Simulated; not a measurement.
# Sr2Cl3: which structure is lowest, part 3 of 4

2 trial structures of Sr2Cl3 are relaxed, then compared.

DFT PBE, scalar-relativistic, plane waves, PAW. Earlier steps stand in the parts before.

### Step 7. Probe: one point at the start (candidate B)

Contents of input.yaml:

```yaml
crystal:
  lattice:
    - [5.0812958598, 0.0, 0.0]
    - [-2.5406479299, 4.4005312987, 0.0]
    - [0.0, 0.0, 6.1351961531]
  atoms:
    - { symbol: Sr, position: [0.3333333333, 0.6666666667, 0.138] }
    - { symbol: Sr, position: [0.6666666667, 0.3333333333, 0.862] }
    - { symbol: Cl, position: [0.0, 0.0, 0.0] }
    - { symbol: Cl, position: [0.3333333333, 0.6666666667, 0.625] }
    - { symbol: Cl, position: [0.6666666667, 0.3333333333, 0.375] }
basis:
  ecutwfc: 420
kpoints:
  mp_grid: { grid: [6, 6, 4] }
hamiltonian:
  xc: pbe
scf:
  occupations: { method: gaussian, width: 0.1 }
  lower_state_search: "off"
output:
  forces: true
  stress: true
  eigenvalues: true
```

Launch:

```
> dft run input.yaml --threads 1 --pin off --max-ram 2560MiB --backend cpu --events-out ev --progress --plain --runs-dir out
```

Standard output (excerpt; [...] marks lines left out):

```text
Warning: RAYON_NUM_THREADS=1 ignored (pool sized by the plan → 1); use --threads N
[...]
Pseudopotentials: kind: paw
Pseudopotential: Sr, paw, valence charge 10, recommended cutoff 420 eV (normal), Sr.paw
Pseudopotential: Cl, paw, valence charge 7, recommended cutoff 420 eV (normal), Cl.paw
Functional definition: PBE
[...]
Crystal: 5 atoms, lattice volume = 137.185 Å³
[...]
  atom   2  Sr    -0.00000000    -0.00000000    -1.94824301
  atom   3  Cl    -0.00000000     0.00000000     0.00000000
  atom   4  Cl     0.00000000    -0.00000000     1.23938550
  atom   5  Cl    -0.00000000     0.00000000    -1.23938550
[...]
--- Stress (GPa, compression-positive) ---
        2.744352      -0.000000       0.000000
       -0.000000       2.744352      -0.000000
        0.000000      -0.000000      -0.774771
  P = ⅓ Tr σ = 1.5713 GPa (15.713 kbar)
--- Band table (eV; the first three rows and the last of 24) ---
[... band rows left out ...]
[...]
```

Wall time 2.6 s (1 thread of Intel Xeon 6975P-C (Granite Rapids), shared host); peak memory 0.41 GiB.

The probe gives pressure 1.6 GPa, largest force 1.95 eV/Å, gap on this mesh none (metal). Stress or forces are large, so a loose relaxation on a coarse mesh comes first.

### Step 8. Rough relaxation on the coarse mesh (candidate B)

input.yaml, as its differences from that of step 7:

```diff
@@ -24 +24,6 @@
   eigenvalues: true
+relax:
+  adjacent_minimum: "off"
+  f_tol: 0.04
+  max_steps: 70
+  cell: { stress_tol: 0.4 }
```

Launch:

```
> dft run input.yaml --threads 1 --pin off --max-ram 2560MiB --backend cpu --events-out ev --progress --plain --runs-dir out
```

Standard output:

```text
Warning: RAYON_NUM_THREADS=1 ignored (pool sized by the plan → 1); use --threads N
Engine: dft, x86_64-unknown-linux-gnu
Pseudopotentials: kind: paw
Pseudopotential: Sr, paw, valence charge 10, recommended cutoff 420 eV (normal), Sr.paw
Pseudopotential: Cl, paw, valence charge 7, recommended cutoff 420 eV (normal), Cl.paw
Functional definition: PBE
  parameter kappa = 0.804
  parameter beta = 0.06672455060314922
  exchange = pbe_x(kappa = kappa, mu = beta*pi^2/3)
  correlation = pbe_c(beta = beta)
Crystal: 5 atoms, lattice volume = 137.185 Å³
Basis set: ecut = 420 eV, 2727 PW (Γ), exchange–correlation on 72×72×90 points (8 copies of the dense FFT grid, shifted against one another)
Bands: 26, of which v1, the nominal top of the filled ones, is band 21 counted from 1 (20 counted from 0)
Symmetry: 12 space group operations
Space group: P-3m1 (ITA 164), of the structure as read, at distance tolerance 5.2e-5 Å
k-points: 24 of 144
Non-local potential: Sr, projectors of the file, l = 0: 3, l = 1: 2, l = 2: 2
Non-local potential: Cl, projectors of the file, l = 0: 2, l = 1: 2, l = 2: 2
PAW form: soft (Blöchl's): semilocal exchange-correlation on the pseudo side does not see the compensation charge
PAW one-centre angular grid: Sr, 110 points (default); XC on 64 Gauss nodes
PAW one-centre angular grid: Cl, 110 points (default); XC on 64 Gauss nodes
Initial density: superposition of atomic densities (neutral atoms: chi_scale 0, normalization atom), corrected by the library's trained network
Initial wavefunctions: pseudopotential atomic-orbital guess
Functional: x = pbe(κ = 0.804, μ = 0.2195149727645171), c = pbe(β = 0.06672455060314922)
SCF iter   1: F=—  HF=-10335.542041 eV  |F-HF|=—  |Δ(HF+E_count)|=         —  Δρ=2.70e-3  dr2=1.01e-2  ethr=1.77e-3  ⟨swp⟩=11.3  Hψ=4507  notcnv=0
preconditioner: auto → LDOS  [metal: Δε(μ)=0.023 eV  Ē_g=7.144 eV  σ=0.100 eV  W_gap=0.13  n_scr=22 (ndim 8)  ℏωp=13.8 eV  f_vac=0.060  D(μ)=4.84/eV (n_scr^D=40)  β→1.0]
SCF iter   2: F=—  HF=-10335.541877 eV  |F-HF|=—  |Δ(HF+E_count)|=   1.64e-4  Δρ=1.34e-3  dr2=3.78e-3  ethr=2.45e-5  ⟨swp⟩=2.0  Hψ=1297  notcnv=0
SCF iter   3: F=—  HF=-10335.541294 eV  |F-HF|=—  |Δ(HF+E_count)|=   5.83e-4  Δρ=6.25e-4  dr2=9.04e-4  ethr=9.22e-6  ⟨swp⟩=2.0  Hψ=1064  notcnv=0
SCF iter   4: F=—  HF=-10335.541334 eV  |F-HF|=—  |Δ(HF+E_count)|=   4.04e-5  Δρ=3.50e-4  dr2=2.62e-4  ethr=2.21e-6  ⟨swp⟩=2.8  Hψ=1107  notcnv=0
SCF iter   5: F=—  HF=-10335.541316 eV  |F-HF|=—  |Δ(HF+E_count)|=   1.84e-5  Δρ=1.29e-4  dr2=2.72e-5  ethr=6.39e-7  ⟨swp⟩=2.0  Hψ=853  notcnv=0
SCF iter   6: F=—  HF=-10335.541352 eV  |F-HF|=—  |Δ(HF+E_count)|=   3.64e-5  Δρ=2.41e-5  dr2=9.48e-7  ethr=6.62e-8  ⟨swp⟩=2.1  Hψ=936  notcnv=0
SCF iter   7: F=-10335.541354 eV  HF=-10335.541354 eV  |F-HF|=9.16e-9  |Δ(HF+E_count)|=   1.16e-6  Δρ=7.69e-6  dr2=7.83e-8  ethr=2.44e-10  ⟨swp⟩=7.4  Hψ=3807  notcnv=0
SCF 1 converged in 7 iterations: F = -10335.541354 eV  dr2 = 7.83e-8
relax step   1: F+E_penalty+E_count = -10335.54135359 eV  Δ(F+E_penalty+E_count) = +0.000e0 eV  max|allowed force component| = 1.948e0 eV/Å  Δτ_max = 0.0000 Å  P = +1.571 GPa  Ω = 137.185 Å³  (7 SCF iters, dr2 threshold 1.00e-7 eV, accepted)
Crystal: 5 atoms, lattice volume = 139.258 Å³
Basis set: ecut = 420 eV, 2739 PW (Γ), exchange–correlation on 72×72×90 points (8 copies of the dense FFT grid, shifted against one another)
Initial density: handed on by an earlier stage of this run
Initial wavefunctions: those handed on with the density
iter 1 solved again at ethr=1.47e-3 eV; its pass at ethr=3.10e-3 eV (dr2=6.03e-1 eV) is discarded
SCF iter   1: F=—  HF=-10336.633220 eV  |F-HF|=—  |Δ(HF+E_count)|=         —  Δρ=1.38e-2  dr2=6.10e-1  ethr=1.47e-3  ⟨swp⟩=1.0  Hψ=4538  notcnv=0
preconditioner: auto → LDOS  [metal: Δε(μ)=0.027 eV  Ē_g=7.525 eV  σ=0.100 eV  W_gap=0.15  n_scr=22 (ndim 8)  ℏωp=13.7 eV  f_vac=0.060  D(μ)=4.36/eV (n_scr^D=22)  β→1.0]
SCF iter   2: F=—  HF=-10336.509644 eV  |F-HF|=—  |Δ(HF+E_count)|=   1.24e-1  Δρ=1.16e-2  dr2=2.30e-1  ethr=1.47e-3  ⟨swp⟩=4.0  Hψ=1381  notcnv=0
SCF iter   3: F=—  HF=-10336.445163 eV  |F-HF|=—  |Δ(HF+E_count)|=   6.45e-2  Δρ=1.49e-3  dr2=1.13e-2  ethr=5.60e-4  ⟨swp⟩=3.0  Hψ=1309  notcnv=0
SCF iter   4: F=—  HF=-10336.444069 eV  |F-HF|=—  |Δ(HF+E_count)|=   1.09e-3  Δρ=7.25e-4  dr2=2.14e-3  ethr=2.76e-5  ⟨swp⟩=2.0  Hψ=898  notcnv=0
SCF iter   5: F=—  HF=-10336.443992 eV  |F-HF|=—  |Δ(HF+E_count)|=   7.67e-5  Δρ=4.54e-4  dr2=4.17e-4  ethr=5.22e-6  ⟨swp⟩=2.1  Hψ=1080  notcnv=0
SCF iter   6: F=—  HF=-10336.443928 eV  |F-HF|=—  |Δ(HF+E_count)|=   6.40e-5  Δρ=9.42e-5  dr2=1.76e-5  ethr=1.02e-6  ⟨swp⟩=2.3  Hψ=947  notcnv=0
SCF iter   7: F=—  HF=-10336.443946 eV  |F-HF|=—  |Δ(HF+E_count)|=   1.77e-5  Δρ=3.28e-5  dr2=1.64e-6  ethr=4.29e-8  ⟨swp⟩=2.0  Hψ=1071  notcnv=0
SCF iter   8: F=-10336.443947 eV  HF=-10336.443947 eV  |F-HF|=1.47e-7  |Δ(HF+E_count)|=   9.41e-7  Δρ=1.21e-5  dr2=3.21e-7  ethr=1.22e-9  ⟨swp⟩=9.3  Hψ=3255  notcnv=0
SCF 2 converged in 8 iterations: F = -10336.443947 eV  dr2 = 3.21e-7
relax step   2: F+E_penalty+E_count = -10336.44394657 eV  Δ(F+E_penalty+E_count) = -9.026e-1 eV  max|allowed force component| = 1.078e0 eV/Å  Δτ_max = 0.1958 Å  P = +0.730 GPa  Ω = 139.258 Å³  energy of the carried Pulay correction = -3.385e-5 eV  (8 SCF iters, dr2 threshold 5.00e-7 eV, accepted)
Crystal: 5 atoms, lattice volume = 140.607 Å³
Basis set: ecut = 420 eV, 2775 PW (Γ), exchange–correlation on 72×72×90 points (8 copies of the dense FFT grid, shifted against one another)
iter 1 solved again at ethr=2.12e-3 eV; its pass at ethr=3.10e-3 eV (dr2=8.68e-1 eV) is discarded
SCF iter   1: F=—  HF=-10337.160101 eV  |F-HF|=—  |Δ(HF+E_count)|=         —  Δρ=1.41e-2  dr2=8.52e-1  ethr=2.12e-3  ⟨swp⟩=1.0  Hψ=4247  notcnv=0
preconditioner: auto → LDOS  [metal: Δε(μ)=0.079 eV  Ē_g=7.640 eV  σ=0.100 eV  W_gap=0.39  n_scr=22 (ndim 8)  ℏωp=13.6 eV  f_vac=0.055  D(μ)=4.05/eV (n_scr^D=22)  β→1.0]
SCF iter   2: F=—  HF=-10336.987338 eV  |F-HF|=—  |Δ(HF+E_count)|=   1.73e-1  Δρ=1.22e-2  dr2=2.63e-1  ethr=2.08e-3  ⟨swp⟩=3.9  Hψ=1377  notcnv=0
SCF iter   3: F=—  HF=-10336.917270 eV  |F-HF|=—  |Δ(HF+E_count)|=   7.01e-2  Δρ=1.82e-3  dr2=2.16e-2  ethr=6.41e-4  ⟨swp⟩=3.0  Hψ=1336  notcnv=0  defer=5
SCF iter   4: F=—  HF=-10336.914672 eV  |F-HF|=—  |Δ(HF+E_count)|=   2.60e-3  Δρ=9.07e-4  dr2=3.96e-3  ethr=5.28e-5  ⟨swp⟩=2.0  Hψ=831  notcnv=0  defer=5
SCF iter   5: F=—  HF=-10336.914436 eV  |F-HF|=—  |Δ(HF+E_count)|=   2.37e-4  Δρ=5.51e-4  dr2=7.41e-4  ethr=9.67e-6  ⟨swp⟩=2.2  Hψ=1082  notcnv=0  defer=5
SCF iter   6: F=—  HF=-10336.914325 eV  |F-HF|=—  |Δ(HF+E_count)|=   1.11e-4  Δρ=1.35e-4  dr2=3.61e-5  ethr=1.81e-6  ⟨swp⟩=2.0  Hψ=853  notcnv=0  defer=5
SCF iter   7: F=—  HF=-10336.914308 eV  |F-HF|=—  |Δ(HF+E_count)|=   1.67e-5  Δρ=4.73e-5  dr2=4.01e-6  ethr=8.81e-8  ⟨swp⟩=2.0  Hψ=1079  notcnv=0  defer=5
SCF iter   8: F=-10336.914309 eV  HF=-10336.914309 eV  |F-HF|=3.34e-7  |Δ(HF+E_count)|=   8.78e-7  Δρ=1.70e-5  dr2=4.84e-7  ethr=1.22e-9  ⟨swp⟩=8.1  Hψ=3584  notcnv=0
SCF 3 converged in 8 iterations: F = -10336.914309 eV  dr2 = 4.84e-7
relax step   3: F+E_penalty+E_count = -10336.91430915 eV  Δ(F+E_penalty+E_count) = -4.704e-1 eV  max|allowed force component| = 4.921e-1 eV/Å  Δτ_max = 0.1954 Å  P = +0.218 GPa  Ω = 140.607 Å³  energy of the carried Pulay correction = -5.562e-5 eV  (8 SCF iters, dr2 threshold 5.00e-7 eV, accepted)
[... 13 lines left out ...]
relax step   4: F+E_penalty+E_count = -10337.08298427 eV  Δ(F+E_penalty+E_count) = -1.687e-1 eV  max|allowed force component| = 1.944e-1 eV/Å  Δτ_max = 0.1559 Å  P = -0.086 GPa  Ω = 141.209 Å³  energy of the carried Pulay correction = -6.526e-5 eV  (8 SCF iters, dr2 threshold 5.00e-7 eV, accepted)
[... 13 lines left out ...]
relax step   5: F+E_penalty+E_count = -10337.10574002 eV  Δ(F+E_penalty+E_count) = -2.276e-2 eV  max|allowed force component| = 3.813e-2 eV/Å  Δτ_max = 0.0882 Å  P = +0.133 GPa  Ω = 140.351 Å³  energy of the carried Pulay correction = -5.150e-5 eV  (7 SCF iters, dr2 threshold 5.00e-7 eV, accepted)
[... 12 lines left out ...]
relax step   6: F+E_penalty+E_count = -10337.11091737 eV  Δ(F+E_penalty+E_count) = -5.177e-3 eV  max|allowed force component| = 1.795e-2 eV/Å  Δτ_max = 0.0258 Å  P = -0.008 GPa  Ω = 140.733 Å³  energy of the carried Pulay correction = -5.765e-5 eV  (8 SCF iters, accepted)
[... 10 lines left out ...]
relax step   7: F+E_penalty+E_count = -10337.11548187 eV  Δ(F+E_penalty+E_count) = -4.565e-3 eV  max|allowed force component| = 5.139e-2 eV/Å  Δτ_max = 0.0446 Å  P = +0.017 GPa  Ω = 140.052 Å³  energy of the carried Pulay correction = -4.668e-5 eV  (6 SCF iters, dr2 threshold 4.75e-7 eV, accepted)
[... 10 lines left out ...]
relax step   8: F+E_penalty+E_count = -10337.11669560 eV  Δ(F+E_penalty+E_count) = -1.214e-3 eV  max|allowed force component| = 4.079e-3 eV/Å  Δτ_max = 0.0265 Å  P = +0.028 GPa  Ω = 139.920 Å³  energy of the carried Pulay correction = -4.457e-5 eV  (6 SCF iters, dr2 threshold 1.65e-7 eV, accepted)
Initial wavefunctions: pseudopotential atomic-orbital guess (no wavefunctions were taken with the density)
iter 1 solved again at ethr=5.02e-8 eV; its pass at ethr=3.10e-3 eV (dr2=2.06e-5 eV) is discarded
SCF iter   1: F=—  HF=-10337.116681 eV  |F-HF|=—  |Δ(HF+E_count)|=         —  Δρ=1.48e-5  dr2=7.49e-8  ethr=5.02e-8  ⟨swp⟩=5.1  Hψ=6467  notcnv=0
preconditioner: auto → Kerker (q_TF=auto, 2.224 Å⁻¹)  [metal: Δε(μ)=0.058 eV  Ē_g=7.713 eV  σ=0.100 eV  W_gap=0.30  n_scr=22 (ndim 8)  ℏωp=13.7 eV  f_vac=0.000  D(μ)=1.48/eV (n_scr^D=2)]
SCF iter   2: F=—  HF=-10337.116738 eV  |F-HF|=—  |Δ(HF+E_count)|=   5.70e-5  Δρ=7.97e-6  dr2=3.90e-8  ethr=1.83e-10  ⟨swp⟩=2.2  Hψ=1167  notcnv=0
SCF iter   3: F=—  HF=-10337.116739 eV  |F-HF|=—  |Δ(HF+E_count)|=   9.78e-7  Δρ=1.88e-6  dr2=9.62e-9  ethr=9.51e-11  ⟨swp⟩=2.2  Hψ=901  notcnv=0
SCF iter   4: F=-10337.116739 eV  HF=-10337.116739 eV  |F-HF|=1.65e-8  |Δ(HF+E_count)|=   7.12e-9  Δρ=1.40e-6  dr2=2.95e-9  ethr=7.80e-12  ⟨swp⟩=4.8  Hψ=2653  notcnv=0
SCF 9 converged in 4 iterations: F = -10337.116739 eV  dr2 = 2.95e-9
relax step   9: F+E_penalty+E_count = -10337.11673890 eV  Δ(F+E_penalty+E_count) = -4.330e-5 eV  max|allowed force component| = 4.053e-3 eV/Å  Δτ_max = 0.0000 Å  P = +0.028 GPa  Ω = 139.920 Å³  stress off target by 3.21e-2 GPa  SCF on the basis re-selected at this cell (its energy is not comparable with the rows above)  (4 SCF iters)
basis re-selected at this cell: Δ(F+E_penalty+E_count) = -4.330e-5 eV, ΔP = +0.000 GPa vs the last step (what re-selecting the basis moved, of the pressure what is left beyond the Pulay correction that the steps carried, after the strain that the cell walked since its last selection, with what the two solves' SCF thresholds leave and, on support functions, any second-order correction that the steps lacked; it is no measure of the basis error at this ecutwfc). This SCF's stress stands 3.21e-2 GPa from its target on what of the cell is left free (relax.cell.stress_tol is 4.00e-1 GPa) and its largest allowed force component is 4.05e-3 eV/Å (relax.f_tol is 4.00e-2 eV/Å): within both
SCF converged after 4 iterations
Free energy (F): -10337.116739 eV
Harris-Foulkes:  -10337.116739 eV  (|F-HF|=1.65e-8)
Internal energy: -10337.109329 eV  (E = F + TS)
E sigma→0 (E₀):  -10337.113034 eV
Entropy (-TS):   -0.007409 eV (-1.482 meV/atom)
Fermi energy:    8.828447 eV
--- Per-component energies (eV) ---
  E_band       = -255.024295
  E_kinetic    = 975.707715
  E_local      = -2063.601536  (includes V_loc(G=0)·N_el)
  E_nonlocal   = 487.846414
  E_hartree    = 554.535638
  E_xc         = -669.661855
  E_vxc        = -692.462354  (∫ρ·V_xc dr)
  E_paw        = -7367.025791  (= ΣΔE_a)
  E_vpaw       = -71.585203  (= ΣTr[D̂ρ^β])
  E_aug_tail   = 0.000269  (compensation charges beyond the density's cutoff)
  E_ewald      = -2254.910184
  E_smearing   = -0.007409  (= −TS)
  E_closure    = 0.000000  (closes the sum)
  Σ components = -10337.116739   (vs F -10337.116739, Δ=0.00e0)
--- Forces (eV/Å), atoms counted from 1 ---
  atom   1  Sr    -0.00000000     0.00000000    -0.00049832
  atom   2  Sr     0.00000000    -0.00000000     0.00049832
  atom   3  Cl     0.00000000    -0.00000000     0.00000000
  atom   4  Cl    -0.00000000     0.00000000     0.00405335
  atom   5  Cl     0.00000000    -0.00000000    -0.00405335
  max |Σ_I F_I| component: 3.70e-17 eV/Å
--- Stress (GPa, compression-positive) ---
        0.032131      -0.000000       0.000000
       -0.000000       0.032131      -0.000000
        0.000000      -0.000000       0.020662
  P = ⅓ Tr σ = 0.0283 GPa (0.283 kbar)
--- Band table (eV; the first three rows and the last of 24) ---
  k-point 0: bands = ["-28.9100", "-28.8900", "-11.1075", "-10.9606", "-10.9606", "-10.8894", "-10.8894", "-10.8768", "-9.8275", "-9.5843", "-8.6894", "1.5180", "1.5180", "1.8007", "1.8419", "1.8419", "2.1903", "3.0401", "3.2054", "3.2054", "8.0383", "8.8271", "8.8271", "9.8913", "11.2392", "11.2392"]
  k-point 1: bands = ["-28.9078", "-28.8921", "-11.1485", "-11.0047", "-10.9519", "-10.9519", "-10.8979", "-10.8979", "-9.6690", "-9.4848", "-8.7086", "1.4363", "1.4363", "1.6016", "1.9224", "1.9224", "1.9944", "2.8885", "3.1690", "3.1690", "8.6325", "9.2340", "9.2340", "10.5924", "11.1925", "11.2032"]
  k-point 2: bands = ["-28.9047", "-28.8951", "-11.1576", "-11.1377", "-10.9387", "-10.9387", "-10.9108", "-10.9108", "-9.5294", "-9.3861", "-8.7336", "1.3758", "1.3758", "1.4113", "1.7878", "1.9814", "1.9814", "2.7893", "3.1341", "3.1341", "9.5684", "9.9125", "9.9125", "10.1578", "10.9882", "10.9882"]
  k-point 23: bands = ["-28.8984", "-28.8984", "-11.3664", "-11.3664", "-11.0485", "-10.9268", "-10.8699", "-10.8699", "-9.1524", "-9.1524", "-8.7836", "0.9071", "0.9071", "1.5834", "2.0006", "2.0006", "2.3439", "3.1839", "3.1839", "3.2199", "9.2308", "9.7359", "10.3087", "11.0088", "11.0088", "11.1889"]
--- Relaxed structure (8 steps of the walk, 8 accepted, 1 SCFs on fresh bases) ---
  F+E_penalty+E_count = -10337.11673890 eV   max|allowed force component| = 4.053e-3 eV/Å   (the final SCF, on the basis selected at the relaxed cell)
  cell:  # Å, volume = 139.9204 Å³
    - [5.126262944540394, -2.213735560298479e-34, 6.1887511750137574e-18]
    - [-2.563131472270197, 4.4394739364508, -3.09437558750688e-18]
    - [7.472346316608268e-18, -5.7276032960504945e-33, 6.148207457296966]
  atoms:
    - { symbol: Sr, position: [0.33333333333333337, 0.6666666666666667, 0.22877175865484506] }
    - { symbol: Sr, position: [0.6666666666666667, 0.33333333333333337, 0.771228241345155] }
    - { symbol: Cl, position: [-2.8542457846255674e-34, -4.084812702698001e-35, 2.2619957800048936e-18] }
    - { symbol: Cl, position: [0.33333333333333337, 0.6666666666666667, 0.7188732708922794] }
    - { symbol: Cl, position: [0.6666666666666667, 0.33333333333333337, 0.28112672910772063] }
```

It took 24 s on 1 thread of Intel Xeon 6975P-C (Granite Rapids), shared host; peak memory 0.46 GiB.

Step by step:

| step | energy from step 1 (eV/cell) | largest force component (eV/Å) | pressure (GPa) | volume (Å³) |
| --- | --- | --- | --- | --- |
| 1 | 0.0000 | 1.9482 | 1.57 | 137.19 |
| 2 | -0.9026 | 1.0776 | 0.73 | 139.26 |
| 3 | -1.3730 | 0.4921 | 0.22 | 140.61 |
| 4 | -1.5416 | 0.1944 | -0.09 | 141.21 |
| 5 | -1.5644 | 0.0381 | 0.13 | 140.35 |
| 6 | -1.5696 | 0.0180 | -0.01 | 140.73 |
| 7 | -1.5741 | 0.0514 | 0.02 | 140.05 |
| 8 | -1.5753 | 0.0041 | 0.03 | 139.92 |
| 9 | -1.5754 | 0.0041 | 0.03 | 139.92 |

Step 1 is the start. Step 9 repeats the geometry before it on a plane-wave basis chosen anew for that cell, so its energy need not be comparable with the rows above.

|  | before | after | change |
| --- | --- | --- | --- |
| a (Å) | 5.081 | 5.126 | +0.9 % |
| b (Å) | 5.081 | 5.126 | +0.9 % |
| c (Å) | 6.135 | 6.148 | +0.2 % |
| volume (Å³/atom) | 27.44 | 27.98 | +2.0 % |
| shortest distance (Å) | 2.988 | 2.977 | -0.4 % |
| space group (0.01 Å) | P-3m1 | P-3m1 | same |

Forces and stress were held to the start's 12 operations: a distortion of lower symmetry was not tested.

(Continued in part 4 of 4.)
